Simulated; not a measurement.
# C2N: from a guess to a relaxed structure, part 2 of 3

The task: take a trial cell of C2N to zero force and stress.

DFT PBE, scalar-relativistic, plane waves, PAW. Earlier steps stand in the parts before.

## (4) A loose first relaxation

input.yaml

```yaml
crystal:
  lattice:
    - [0.0, 2.59261714, 2.59261714]
    - [2.59261714, 0.0, 2.59261714]
    - [2.59261714, 2.59261714, 0.0]
  atoms:
    - { symbol: C, position: [0.25, 0.25, 0.25] }
    - { symbol: C, position: [0.75, 0.75, 0.75] }
    - { symbol: "N", position: [0.0, 0.0, 0.0] }
basis:
  ecutwfc: 420
kpoints:
  mp_grid: { grid: [6, 6, 6] }
hamiltonian:
  xc: pbe
scf:
  occupations: { method: gaussian, width: 0.1 }
  lower_state_search: "off"
output:
  forces: true
  stress: true
  eigenvalues: true
relax:
  adjacent_minimum: "off"
  f_tol: 0.04
  max_steps: 70
  cell: { stress_tol: 0.4 }
```

Command:

```
$ dft run input.yaml --threads 1 --pin off --max-ram 2560MiB --backend cpu --events-out ev --progress --plain --runs-dir out
```

The log of the run:

```text
Warning: RAYON_NUM_THREADS=1 ignored (pool sized by the plan → 1); use --threads N
Engine: dft, x86_64-unknown-linux-gnu
Pseudopotentials: kind: paw
Pseudopotential: C, paw, valence charge 4, recommended cutoff 420 eV (normal), C.paw
Pseudopotential: N, paw, valence charge 5, recommended cutoff 420 eV (normal), N.paw
Functional definition: PBE
  parameter kappa = 0.804
  parameter beta = 0.06672455060314922
  exchange = pbe_x(kappa = kappa, mu = beta*pi^2/3)
  correlation = pbe_c(beta = beta)
Crystal: 3 atoms, lattice volume = 34.853 Å³
Basis set: ecut = 420 eV, 701 PW (Γ), exchange–correlation on 50×50×50 points (8 copies of the dense FFT grid, shifted against one another)
Bands: 11, of which v1, the nominal top of the filled ones, is band 7 counted from 1 (6 counted from 0)
Symmetry: 48 space group operations
Space group: Fm-3m (ITA 225), of the structure as read, at distance tolerance 3.3e-5 Å
k-points: 16 of 216
Non-local potential: C, projectors of the file, l = 0: 2, l = 1: 2, l = 2: 1
Non-local potential: N, projectors of the file, l = 0: 2, l = 1: 2, l = 2: 1
PAW form: soft (Blöchl's): semilocal exchange-correlation on the pseudo side does not see the compensation charge
PAW one-centre angular grid: C, 110 points (default); XC on 64 Gauss nodes
PAW one-centre angular grid: N, 110 points (default); XC on 64 Gauss nodes
Initial density: superposition of atomic densities (neutral atoms: chi_scale 0, normalization atom), corrected by the library's trained network
Initial wavefunctions: pseudopotential atomic-orbital guess
Functional: x = pbe(κ = 0.804, μ = 0.2195149727645171), c = pbe(β = 0.06672455060314922)
SCF iter   1: F=—  HF=-872.060130 eV  |F-HF|=—  |Δ(HF+E_count)|=         —  Δρ=4.41e-3  dr2=9.03e-3  ethr=1.77e-3  ⟨swp⟩=4.0  Hψ=903  notcnv=0
preconditioner: auto → none  [insulator: Δε(μ)=0.150 eV  Ē_g=8.377 eV  σ=0.100 eV  W_gap=0.55  n_scr=8 (ndim 8)  ℏωp=22.7 eV  f_vac=0.002  D(μ)=2.33/eV (n_scr^D=26)  ε∞_Penn≈8.3]
SCF iter   2: F=—  HF=-872.057762 eV  |F-HF|=—  |Δ(HF+E_count)|=   2.37e-3  Δρ=2.17e-3  dr2=2.17e-3  ethr=6.94e-5  ⟨swp⟩=1.0  Hψ=304  notcnv=0
SCF iter   3: F=—  HF=-872.058077 eV  |F-HF|=—  |Δ(HF+E_count)|=   3.15e-4  Δρ=2.56e-4  dr2=2.38e-5  ethr=1.67e-5  ⟨swp⟩=2.6  Hψ=254  notcnv=0
SCF iter   4: F=—  HF=-872.058078 eV  |F-HF|=—  |Δ(HF+E_count)|=   4.84e-7  Δρ=3.62e-5  dr2=2.34e-7  ethr=1.83e-7  ⟨swp⟩=2.3  Hψ=238  notcnv=0
iter 5 did not close the SCF: its close was put off for the readings that it lacked (scf_convergence_deferred on its scf_iter line)
SCF iter   5: F=-872.058078 eV  HF=-872.058078 eV  |F-HF|=2.12e-9  |Δ(HF+E_count)|=   5.37e-7  Δρ=8.26e-6  dr2=2.42e-8  ethr=1.80e-9  ⟨swp⟩=2.1  Hψ=283  notcnv=0
SCF iter   6: F=-872.058078 eV  HF=-872.058078 eV  |F-HF|=1.21e-10  |Δ(HF+E_count)|=   1.74e-8  Δρ=3.97e-7  dr2=4.41e-11  ethr=1.86e-10  ⟨swp⟩=2.4  Hψ=601  notcnv=0
SCF 1 converged in 6 iterations: F = -872.058078 eV  dr2 = 4.41e-11
relax step   1: F+E_penalty+E_count = -872.05807825 eV  Δ(F+E_penalty+E_count) = +0.000e0 eV  max|allowed force component| = 6.168e-17 eV/Å  Δτ_max = 0.0000 Å  P = -24.007 GPa  Ω = 34.853 Å³  (6 SCF iters, dr2 threshold 1.00e-7 eV, accepted)
Crystal: 3 atoms, lattice volume = 30.001 Å³
Basis set: ecut = 420 eV, 561 PW (Γ), exchange–correlation on 50×50×50 points (8 copies of the dense FFT grid, shifted against one another)
Initial density: handed on by an earlier stage of this run
Initial wavefunctions: those handed on with the density
iter 1 solved again at ethr=2.89e-4 eV; its pass at ethr=3.10e-3 eV (dr2=3.76e-2 eV) is discarded
SCF iter   1: F=—  HF=-872.713935 eV  |F-HF|=—  |Δ(HF+E_count)|=         —  Δρ=9.90e-3  dr2=3.61e-2  ethr=2.89e-4  ⟨swp⟩=1.1  Hψ=1319  notcnv=0
preconditioner: auto → none  [metal: Δε(μ)=0.015 eV  Ē_g=9.211 eV  σ=0.100 eV  W_gap=0.08  n_scr=8 (ndim 8)  ℏωp=24.4 eV  f_vac=0.000  D(μ)=3.42/eV (n_scr^D=58)]
SCF iter   2: F=—  HF=-872.709389 eV  |F-HF|=—  |Δ(HF+E_count)|=   4.55e-3  Δρ=4.42e-3  dr2=7.34e-3  ethr=2.78e-4  ⟨swp⟩=1.0  Hψ=176  notcnv=0
SCF iter   3: F=—  HF=-872.708483 eV  |F-HF|=—  |Δ(HF+E_count)|=   9.06e-4  Δρ=2.83e-4  dr2=1.08e-5  ethr=5.65e-5  ⟨swp⟩=1.9  Hψ=215  notcnv=0
SCF iter   4: F=—  HF=-872.708487 eV  |F-HF|=—  |Δ(HF+E_count)|=   4.17e-6  Δρ=3.57e-5  dr2=2.96e-7  ethr=8.34e-8  ⟨swp⟩=2.2  Hψ=283  notcnv=0
iter 5 did not close the SCF: its close was put off for the readings that it lacked (scf_convergence_deferred on its scf_iter line)
SCF iter   5: F=-872.708487 eV  HF=-872.708487 eV  |F-HF|=5.02e-9  |Δ(HF+E_count)|=   3.93e-8  Δρ=4.12e-6  dr2=1.37e-9  ethr=2.28e-9  ⟨swp⟩=2.8  Hψ=281  notcnv=0
SCF iter   6: F=-872.708487 eV  HF=-872.708487 eV  |F-HF|=1.49e-10  |Δ(HF+E_count)|=   5.09e-9  Δρ=7.35e-7  dr2=4.58e-11  ethr=1.05e-11  ⟨swp⟩=1.0  Hψ=529  notcnv=0
SCF 2 converged in 6 iterations: F = -872.708487 eV  dr2 = 4.58e-11
relax step   2: F+E_penalty+E_count = -872.70848673 eV  Δ(F+E_penalty+E_count) = -6.504e-1 eV  max|allowed force component| = 8.142e-16 eV/Å  Δτ_max = 0.0000 Å  P = -17.298 GPa  Ω = 30.001 Å³  energy of the carried Pulay correction = +1.657e-2 eV  (6 SCF iters, dr2 threshold 3.00e-7 eV, accepted)
Crystal: 3 atoms, lattice volume = 25.620 Å³
Basis set: ecut = 420 eV, 531 PW (Γ), exchange–correlation on 50×50×50 points (8 copies of the dense FFT grid, shifted against one another)
iter 1 solved again at ethr=3.08e-4 eV; its pass at ethr=3.10e-3 eV (dr2=4.00e-2 eV) is discarded
SCF iter   1: F=—  HF=-873.045222 eV  |F-HF|=—  |Δ(HF+E_count)|=         —  Δρ=1.18e-2  dr2=4.01e-2  ethr=3.08e-4  ⟨swp⟩=1.1  Hψ=1335  notcnv=0
preconditioner: auto → none  [insulator: Δε(μ)=0.182 eV  Ē_g=10.238 eV  σ=0.100 eV  W_gap=0.76  n_scr=8 (ndim 8)  ℏωp=26.5 eV  f_vac=0.000  D(μ)=1.31/eV (n_scr^D=14)  ε∞_Penn≈7.7]
SCF iter   2: F=—  HF=-873.039157 eV  |F-HF|=—  |Δ(HF+E_count)|=   6.06e-3  Δρ=5.11e-3  dr2=7.73e-3  ethr=3.08e-4  ⟨swp⟩=1.0  Hψ=176  notcnv=0
SCF iter   3: F=—  HF=-873.038011 eV  |F-HF|=—  |Δ(HF+E_count)|=   1.15e-3  Δρ=4.25e-4  dr2=3.37e-5  ethr=5.95e-5  ⟨swp⟩=2.2  Hψ=252  notcnv=0
SCF iter   4: F=—  HF=-873.038028 eV  |F-HF|=—  |Δ(HF+E_count)|=   1.76e-5  Δρ=6.22e-5  dr2=9.65e-7  ethr=2.59e-7  ⟨swp⟩=2.8  Hψ=282  notcnv=0
iter 5 did not close the SCF: its close was put off for the readings that it lacked (scf_convergence_deferred on its scf_iter line)
SCF iter   5: F=-873.038028 eV  HF=-873.038028 eV  |F-HF|=2.65e-9  |Δ(HF+E_count)|=   1.10e-7  Δρ=6.53e-6  dr2=6.09e-9  ethr=7.42e-9  ⟨swp⟩=2.1  Hψ=226  notcnv=0
SCF iter   6: F=-873.038028 eV  HF=-873.038028 eV  |F-HF|=8.34e-11  |Δ(HF+E_count)|=   1.36e-9  Δρ=9.68e-7  dr2=6.66e-11  ethr=4.69e-11  ⟨swp⟩=1.5  Hψ=531  notcnv=0
SCF 3 converged in 6 iterations: F = -873.038028 eV  dr2 = 6.66e-11
relax step   3: F+E_penalty+E_count = -873.03802815 eV  Δ(F+E_penalty+E_count) = -3.295e-1 eV  max|allowed force component| = 7.401e-16 eV/Å  Δτ_max = 0.0000 Å  P = -3.170 GPa  Ω = 25.620 Å³  energy of the carried Pulay correction = +3.383e-2 eV  (6 SCF iters, dr2 threshold 3.00e-7 eV, accepted)
Crystal: 3 atoms, lattice volume = 24.809 Å³
iter 1 solved again at ethr=1.53e-5 eV; its pass at ethr=3.10e-3 eV (dr2=1.99e-3 eV) is discarded
SCF iter   1: F=—  HF=-873.047603 eV  |F-HF|=—  |Δ(HF+E_count)|=         —  Δρ=2.59e-3  dr2=1.87e-3  ethr=1.53e-5  ⟨swp⟩=1.0  Hψ=1187  notcnv=0
preconditioner: auto → none  [insulator: Δε(μ)=0.102 eV  Ē_g=10.485 eV  σ=0.100 eV  W_gap=0.52  n_scr=8 (ndim 8)  ℏωp=26.9 eV  f_vac=0.000  D(μ)=1.63/eV (n_scr^D=14)  ε∞_Penn≈7.6]
SCF iter   2: F=—  HF=-873.047316 eV  |F-HF|=—  |Δ(HF+E_count)|=   2.87e-4  Δρ=1.13e-3  dr2=3.68e-4  ethr=1.44e-5  ⟨swp⟩=1.0  Hψ=176  notcnv=0
SCF iter   3: F=—  HF=-873.047259 eV  |F-HF|=—  |Δ(HF+E_count)|=   5.73e-5  Δρ=8.95e-5  dr2=1.32e-6  ethr=2.83e-6  ⟨swp⟩=2.2  Hψ=255  notcnv=0
SCF iter   4: F=—  HF=-873.047265 eV  |F-HF|=—  |Δ(HF+E_count)|=   6.66e-6  Δρ=1.03e-5  dr2=2.57e-8  ethr=1.02e-8  ⟨swp⟩=2.8  Hψ=296  notcnv=0
iter 5 did not close the SCF: its close was put off for the readings that it lacked (scf_convergence_deferred on its scf_iter line)
SCF iter   5: F=-873.047265 eV  HF=-873.047265 eV  |F-HF|=3.08e-11  |Δ(HF+E_count)|=   1.59e-9  Δρ=1.11e-6  dr2=1.39e-10  ethr=1.98e-10  ⟨swp⟩=2.2  Hψ=235  notcnv=0
SCF iter   6: F=-873.047265 eV  HF=-873.047265 eV  |F-HF|=3.52e-12  |Δ(HF+E_count)|=  2.36e-11  Δρ=1.76e-7  dr2=2.11e-12  ethr=1.07e-12  ⟨swp⟩=1.0  Hψ=527  notcnv=0
SCF 4 converged in 6 iterations: F = -873.047265 eV  dr2 = 2.11e-12
relax step   4: F+E_penalty+E_count = -873.04726524 eV  Δ(F+E_penalty+E_count) = -9.237e-3 eV  max|allowed force component| = 7.895e-16 eV/Å  Δτ_max = 0.0000 Å  P = +0.926 GPa  Ω = 24.809 Å³  energy of the carried Pulay correction = +3.730e-2 eV  (6 SCF iters, dr2 threshold 3.00e-7 eV, accepted)
Crystal: 3 atoms, lattice volume = 24.980 Å³
iter 1 solved again at ethr=6.93e-7 eV; its pass at ethr=3.10e-3 eV (dr2=9.00e-5 eV) is discarded
SCF iter   1: F=—  HF=-873.047059 eV  |F-HF|=—  |Δ(HF+E_count)|=         —  Δρ=5.56e-4  dr2=8.81e-5  ethr=6.93e-7  ⟨swp⟩=1.4  Hψ=1119  notcnv=0
preconditioner: auto → none  [insulator: Δε(μ)=0.122 eV  Ē_g=10.444 eV  σ=0.100 eV  W_gap=0.59  n_scr=8 (ndim 8)  ℏωp=26.8 eV  f_vac=0.000  D(μ)=1.54/eV (n_scr^D=14)  ε∞_Penn≈7.6]
SCF iter   2: F=—  HF=-873.047050 eV  |F-HF|=—  |Δ(HF+E_count)|=   8.32e-6  Δρ=2.44e-4  dr2=1.74e-5  ethr=6.78e-7  ⟨swp⟩=1.0  Hψ=176  notcnv=0
iter 3 did not close the SCF: its close was put off for the readings that it lacked (scf_convergence_deferred on its scf_iter line)
SCF iter   3: F=-873.047048 eV  HF=-873.047048 eV  |F-HF|=6.23e-10  |Δ(HF+E_count)|=   2.66e-6  Δρ=1.85e-5  dr2=5.99e-8  ethr=1.34e-7  ⟨swp⟩=2.1  Hψ=240  notcnv=0
iter 4 did not close the SCF: its close was put off for the readings that it lacked (scf_convergence_deferred on its scf_iter line)
SCF iter   4: F=-873.047048 eV  HF=-873.047048 eV  |F-HF|=1.02e-9  |Δ(HF+E_count)|=   2.12e-8  Δρ=2.38e-6  dr2=1.42e-9  ethr=4.61e-10  ⟨swp⟩=2.7  Hψ=289  notcnv=0
iter 5 did not close the SCF: its close was put off for the readings that it lacked (scf_convergence_deferred on its scf_iter line)
SCF iter   5: F=-873.047048 eV  HF=-873.047048 eV  |F-HF|=5.68e-13  |Δ(HF+E_count)|=  5.78e-11  Δρ=2.81e-7  dr2=7.77e-12  ethr=1.09e-11  ⟨swp⟩=2.3  Hψ=232  notcnv=0
SCF iter   6: F=-873.047048 eV  HF=-873.047048 eV  |F-HF|=0.00e0  |Δ(HF+E_count)|=  1.82e-12  Δρ=3.65e-8  dr2=1.12e-13  ethr=1.00e-12  ⟨swp⟩=1.0  Hψ=416  notcnv=0
SCF 5 converged in 6 iterations: F = -873.047048 eV  dr2 = 1.12e-13
relax step   5: F+E_penalty+E_count = -873.04704755 eV  Δ(F+E_penalty+E_count) = +2.177e-4 eV  max|allowed force component| = 7.648e-16 eV/Å  Δτ_max = 0.0000 Å  P = +0.052 GPa  Ω = 24.980 Å³  energy of the carried Pulay correction = +3.656e-2 eV  (6 SCF iters, dr2 threshold 3.00e-7 eV, accepted)
Basis set: ecut = 420 eV, 531 PW (Γ), exchange–correlation on 48×48×48 points (8 copies of the dense FFT grid, shifted against one another)
Initial wavefunctions: pseudopotential atomic-orbital guess (no wavefunctions were taken with the density)
iter 1 solved again at ethr=2.04e-7 eV; its pass at ethr=3.10e-3 eV (dr2=2.65e-5 eV) is discarded
SCF iter   1: F=—  HF=-873.039822 eV  |F-HF|=—  |Δ(HF+E_count)|=         —  Δρ=5.81e-4  dr2=1.04e-5  ethr=2.04e-7  ⟨swp⟩=2.3  Hψ=1357  notcnv=0
preconditioner: auto → none  [insulator: Δε(μ)=0.122 eV  Ē_g=10.444 eV  σ=0.100 eV  W_gap=0.60  n_scr=8 (ndim 8)  ℏωp=26.8 eV  f_vac=0.000  D(μ)=1.53/eV (n_scr^D=14)  ε∞_Penn≈7.6]
SCF iter   2: F=—  HF=-873.039844 eV  |F-HF|=—  |Δ(HF+E_count)|=   2.28e-5  Δρ=2.85e-4  dr2=2.15e-6  ethr=8.03e-8  ⟨swp⟩=2.0  Hψ=287  notcnv=0
SCF iter   3: F=—  HF=-873.039857 eV  |F-HF|=—  |Δ(HF+E_count)|=   1.24e-5  Δρ=2.48e-5  dr2=2.22e-8  ethr=1.65e-8  ⟨swp⟩=2.0  Hψ=287  notcnv=0
SCF iter   4: F=—  HF=-873.039856 eV  |F-HF|=—  |Δ(HF+E_count)|=   1.21e-6  Δρ=1.47e-6  dr2=3.04e-10  ethr=1.71e-10  ⟨swp⟩=2.0  Hψ=287  notcnv=0
iter 5 did not close the SCF: its close was put off for the readings that it lacked (scf_convergence_deferred on its scf_iter line)
SCF iter   5: F=-873.039856 eV  HF=-873.039856 eV  |F-HF|=1.14e-12  |Δ(HF+E_count)|=  1.75e-10  Δρ=8.61e-8  dr2=3.87e-13  ethr=2.34e-12  ⟨swp⟩=2.7  Hψ=293  notcnv=0
SCF iter   6: F=-873.039856 eV  HF=-873.039856 eV  |F-HF|=1.14e-13  |Δ(HF+E_count)|=  9.09e-13  Δρ=4.10e-9  dr2=1.56e-15  ethr=1.00e-12  ⟨swp⟩=1.1  Hψ=418  notcnv=0
SCF 6 converged in 6 iterations: F = -873.039856 eV  dr2 = 1.56e-15
relax step   6: F+E_penalty+E_count = -873.03985566 eV  Δ(F+E_penalty+E_count) = +7.192e-3 eV  max|allowed force component| = 8.635e-16 eV/Å  Δτ_max = 0.0000 Å  P = -0.611 GPa  Ω = 24.980 Å³  stress off target by 6.11e-1 GPa  SCF on the basis re-selected at this cell (its energy is not comparable with the rows above)  (6 SCF iters)
basis re-selected at this cell: Δ(F+E_penalty+E_count) = +7.192e-3 eV, ΔP = -0.663 GPa vs the last step (what re-selecting the basis moved, of the pressure what is left beyond the Pulay correction that the steps carried, after the strain that the cell walked since its last selection, with what the two solves' SCF thresholds leave and, on support functions, any second-order correction that the steps lacked; it is no measure of the basis error at this ecutwfc). The dense FFT grid was sized anew with the basis: this SCF ran on 24×24×24 points, the steps before it on 25×25×25, so part of this shift can come from that change (see relax.cell in the input reference). This SCF's stress stands 6.11e-1 GPa from its target on what of the cell is left free (relax.cell.stress_tol is 4.00e-1 GPa) and its largest allowed force component is 8.64e-16 eV/Å (relax.f_tol is 4.00e-2 eV/Å): not within both, so this SCF does not close the relaxation
Crystal: 3 atoms, lattice volume = 24.860 Å³
iter 1 solved again at ethr=3.44e-7 eV; its pass at ethr=3.10e-3 eV (dr2=4.47e-5 eV) is discarded
SCF iter   1: F=—  HF=-873.040522 eV  |F-HF|=—  |Δ(HF+E_count)|=         —  Δρ=3.91e-4  dr2=4.27e-5  ethr=3.44e-7  ⟨swp⟩=1.3  Hψ=1091  notcnv=0
preconditioner: auto → none  [insulator: Δε(μ)=0.109 eV  Ē_g=10.477 eV  σ=0.100 eV  W_gap=0.55  n_scr=8 (ndim 8)  ℏωp=26.9 eV  f_vac=0.000  D(μ)=1.60/eV (n_scr^D=14)  ε∞_Penn≈7.6]
SCF iter   2: F=—  HF=-873.040506 eV  |F-HF|=—  |Δ(HF+E_count)|=   1.59e-5  Δρ=1.73e-4  dr2=8.54e-6  ethr=3.29e-7  ⟨swp⟩=1.0  Hψ=176  notcnv=0
iter 3 did not close the SCF: its close was put off for the readings that it lacked (scf_convergence_deferred on its scf_iter line)
SCF iter   3: F=-873.040505 eV  HF=-873.040505 eV  |F-HF|=2.00e-9  |Δ(HF+E_count)|=   1.27e-6  Δρ=1.30e-5  dr2=2.78e-8  ethr=6.57e-8  ⟨swp⟩=2.1  Hψ=243  notcnv=0
iter 4 did not close the SCF: its close was put off for the readings that it lacked (scf_convergence_deferred on its scf_iter line)
SCF iter   4: F=-873.040505 eV  HF=-873.040505 eV  |F-HF|=2.91e-10  |Δ(HF+E_count)|=   1.10e-8  Δρ=1.41e-6  dr2=4.56e-10  ethr=2.14e-10  ⟨swp⟩=2.7  Hψ=287  notcnv=0
iter 5 did not close the SCF: its close was put off for the readings that it lacked (scf_convergence_deferred on its scf_iter line)
SCF iter   5: F=-873.040505 eV  HF=-873.040505 eV  |F-HF|=6.82e-13  |Δ(HF+E_count)|=  1.32e-11  Δρ=1.54e-7  dr2=2.72e-12  ethr=3.51e-12  ⟨swp⟩=2.6  Hψ=263  notcnv=0
SCF iter   6: F=-873.040505 eV  HF=-873.040505 eV  |F-HF|=1.14e-13  |Δ(HF+E_count)|=  1.14e-13  Δρ=1.90e-8  dr2=4.52e-14  ethr=1.00e-12  ⟨swp⟩=1.0  Hψ=416  notcnv=0
SCF 7 converged in 6 iterations: F = -873.040505 eV  dr2 = 4.52e-14
relax step   7: F+E_penalty+E_count = -873.04050483 eV  Δ(F+E_penalty+E_count) = -6.492e-4 eV  max|allowed force component| = 7.401e-16 eV/Å  Δτ_max = 0.0000 Å  P = +0.022 GPa  Ω = 24.860 Å³  energy of the carried Pulay correction = +4.289e-4 eV  (6 SCF iters, dr2 threshold 3.00e-7 eV, accepted)
iter 1 solved again at ethr=8.71e-8 eV; its pass at ethr=3.10e-3 eV (dr2=1.13e-5 eV) is discarded
SCF iter   1: F=—  HF=-873.040234 eV  |F-HF|=—  |Δ(HF+E_count)|=         —  Δρ=1.57e-5  dr2=8.79e-9  ethr=8.71e-8  ⟨swp⟩=2.6  Hψ=1402  notcnv=0
preconditioner: auto → none  [insulator: Δε(μ)=0.110 eV  Ē_g=10.478 eV  σ=0.100 eV  W_gap=0.55  n_scr=8 (ndim 8)  ℏωp=26.9 eV  f_vac=0.000  D(μ)=1.60/eV (n_scr^D=14)  ε∞_Penn≈7.6]
SCF iter   2: F=—  HF=-873.040225 eV  |F-HF|=—  |Δ(HF+E_count)|=   8.87e-6  Δρ=7.65e-6  dr2=1.80e-9  ethr=6.76e-11  ⟨swp⟩=2.0  Hψ=286  notcnv=0
iter 3 did not close the SCF: its close was put off for the readings that it lacked (scf_convergence_deferred on its scf_iter line)
SCF iter   3: F=-873.040225 eV  HF=-873.040225 eV  |F-HF|=7.01e-11  |Δ(HF+E_count)|=   8.95e-9  Δρ=7.71e-7  dr2=3.50e-11  ethr=1.38e-11  ⟨swp⟩=2.0  Hψ=287  notcnv=0
iter 4 did not close the SCF: its close was put off for the readings that it lacked (scf_convergence_deferred on its scf_iter line)
SCF iter   4: F=-873.040225 eV  HF=-873.040225 eV  |F-HF|=5.68e-13  |Δ(HF+E_count)|=  7.47e-11  Δρ=9.35e-8  dr2=1.45e-12  ethr=1.00e-12  ⟨swp⟩=1.7  Hψ=217  notcnv=0
iter 5 did not close the SCF: its close was put off for the readings that it lacked (scf_convergence_deferred on its scf_iter line)
SCF iter   5: F=-873.040225 eV  HF=-873.040225 eV  |F-HF|=1.14e-13  |Δ(HF+E_count)|=  2.27e-13  Δρ=9.91e-9  dr2=1.03e-14  ethr=1.00e-12  ⟨swp⟩=1.0  Hψ=176  notcnv=0
iter 6 did not close the SCF: its close was put off for the readings that it lacked (scf_convergence_deferred on its scf_iter line)
SCF iter   6: F=-873.040225 eV  HF=-873.040225 eV  |F-HF|=0.00e0  |Δ(HF+E_count)|=  1.14e-13  Δρ=1.80e-9  dr2=6.30e-16  ethr=1.00e-12  ⟨swp⟩=1.0  Hψ=176  notcnv=0
SCF iter   7: F=-873.040225 eV  HF=-873.040225 eV  |F-HF|=3.41e-13  |Δ(HF+E_count)|=  1.14e-13  Δρ=4.30e-10  dr2=4.93e-17  ethr=1.00e-12  ⟨swp⟩=1.0  Hψ=416  notcnv=0
SCF 8 converged in 7 iterations: F = -873.040225 eV  dr2 = 4.93e-17
relax step   8: F+E_penalty+E_count = -873.04022485 eV  Δ(F+E_penalty+E_count) = +2.800e-4 eV  max|allowed force component| = 6.415e-16 eV/Å  Δτ_max = 0.0000 Å  P = -0.000 GPa  Ω = 24.860 Å³  stress off target by 1.92e-4 GPa  SCF on the basis re-selected at this cell (its energy is not comparable with the rows above)  (7 SCF iters)
basis re-selected at this cell: Δ(F+E_penalty+E_count) = +2.800e-4 eV, ΔP = -0.022 GPa vs the last step (what re-selecting the basis moved, of the pressure what is left beyond the Pulay correction that the steps carried, after the strain that the cell walked since its last selection, with what the two solves' SCF thresholds leave and, on support functions, any second-order correction that the steps lacked; it is no measure of the basis error at this ecutwfc). This SCF's stress stands 1.92e-4 GPa from its target on what of the cell is left free (relax.cell.stress_tol is 4.00e-1 GPa) and its largest allowed force component is 6.41e-16 eV/Å (relax.f_tol is 4.00e-2 eV/Å): within both
SCF converged after 7 iterations
Free energy (F): -873.040225 eV
Harris-Foulkes:  -873.040225 eV  (|F-HF|=3.41e-13)
Internal energy: -873.032230 eV  (E = F + TS)
E sigma→0 (E₀):  -873.036227 eV
Entropy (-TS):   -0.007995 eV (-2.665 meV/atom)
Fermi energy:    8.666474 eV
--- Per-component energies (eV) ---
  E_band       = 10.426527
  E_kinetic    = 273.617226
  E_local      = -288.984389  (includes V_loc(G=0)·N_el)
  E_nonlocal   = 105.450345
  E_hartree    = 65.781952
  E_xc         = -149.699996
  E_vxc        = -186.814065  (∫ρ·V_xc dr)
  E_paw        = -319.169170  (= ΣΔE_a)
  E_vpaw       = -24.406565  (= ΣTr[D̂ρ^β])
  E_aug_tail   = 0.000072  (compensation charges beyond the density's cutoff)
  E_ewald      = -560.028268
  E_smearing   = -0.007995  (= −TS)
  E_closure    = 0.000000  (closes the sum)
  Σ components = -873.040225   (vs F -873.040225, Δ=0.00e0)
--- Forces (eV/Å), atoms counted from 1 ---
  atom   1  C     -0.00000000    -0.00000000    -0.00000000
  atom   2  C      0.00000000     0.00000000     0.00000000
  atom   3  N      0.00000000     0.00000000    -0.00000000
  max |Σ_I F_I| component: 2.22e-16 eV/Å
--- Stress (GPa, compression-positive) ---
       -0.000192      -0.000000      -0.000000
       -0.000000      -0.000192      -0.000000
       -0.000000      -0.000000      -0.000192
  P = ⅓ Tr σ = -0.0002 GPa (-0.002 kbar)
--- Band table (eV; the first three rows and the last of 16) ---
  k-point 0: bands = ["-10.9584", "2.5389", "4.5488", "4.7276", "4.7276", "4.7276", "6.3579", "6.3579", "6.3579", "12.8091", "12.8091"]
  k-point 1: bands = ["-10.5533", "0.4820", "2.8577", "4.0575", "4.0575", "5.9467", "7.1265", "7.1265", "8.9726", "12.5278", "12.5278"]
  k-point 2: bands = ["-9.4551", "-2.6906", "1.8980", "3.3530", "3.3530", "7.7180", "7.7180", "7.7636", "10.7298", "12.6012", "12.6012"]
  k-point 15: bands = ["-7.4286", "-3.7556", "-1.9798", "0.3865", "4.6287", "7.2984", "8.5950", "11.2003", "12.6511", "12.7514", "12.8360"]
--- Relaxed structure (6 steps of the walk, 6 accepted, 2 SCFs on fresh bases) ---
  F+E_penalty+E_count = -873.04022485 eV   max|allowed force component| = 6.415e-16 eV/Å   (the final SCF, on the basis selected at the relaxed cell)
  cell:  # Å, volume = 24.8598 Å³
    - [6.923336750622272e-33, 2.3164483294889755, 2.3164483294889755]
    - [2.3164483294889755, 5.095372031970202e-33, 2.3164483294889755]
    - [2.3164483294889755, 2.3164483294889755, 1.8279647168012923e-33]
  atoms:
    - { symbol: C, position: [0.25, 0.25, 0.25] }
    - { symbol: C, position: [0.7500000000000001, 0.7500000000000001, 0.7500000000000001] }
    - { symbol: N, position: [-1.273068479496168e-33, 1.0369938332540268e-33, 1.0698160116034531e-33] }
```

Run time: 11 s. Hardware: 1 thread of Intel Xeon at 2.50GHz (Skylake/Cascade Lake), shared host; peak memory 0.3 GiB.

Step by step:

```csv
step,energy from step 1 (eV/cell),largest force component (eV/Å),pressure (GPa),volume (Å³)
1,0.0000,0.0000,-24.01,34.85
2,-0.6504,0.0000,-17.30,30.00
3,-0.9800,0.0000,-3.17,25.62
4,-0.9892,0.0000,0.93,24.81
5,-0.9890,0.0000,0.05,24.98
6,-0.9818,0.0000,-0.61,24.98
7,-0.9824,0.0000,0.02,24.86
8,-0.9821,0.0000,0.00,24.86
```

Step 1 is the start. Steps 6, 8 each repeat the geometry before them on a plane-wave basis chosen anew, so the energy can jump there without any move.

Lengths and angles in the start's conventional setting:

|  | before | after | change |
| --- | --- | --- | --- |
| a (Å) | 5.185 | 4.633 | -10.7 % |
| b (Å) | 5.185 | 4.633 | -10.7 % |
| c (Å) | 5.185 | 4.633 | -10.7 % |
| volume (Å³/atom) | 11.62 | 8.29 | -28.7 % |
| shortest distance (Å) | 2.245 | 2.006 | -10.7 % |
| space group (0.01 Å) | Fm-3m | Fm-3m | same |

Forces and stress were held to the start's 48 operations: a distortion of lower symmetry was not tested.

[end of part 2 of 3]
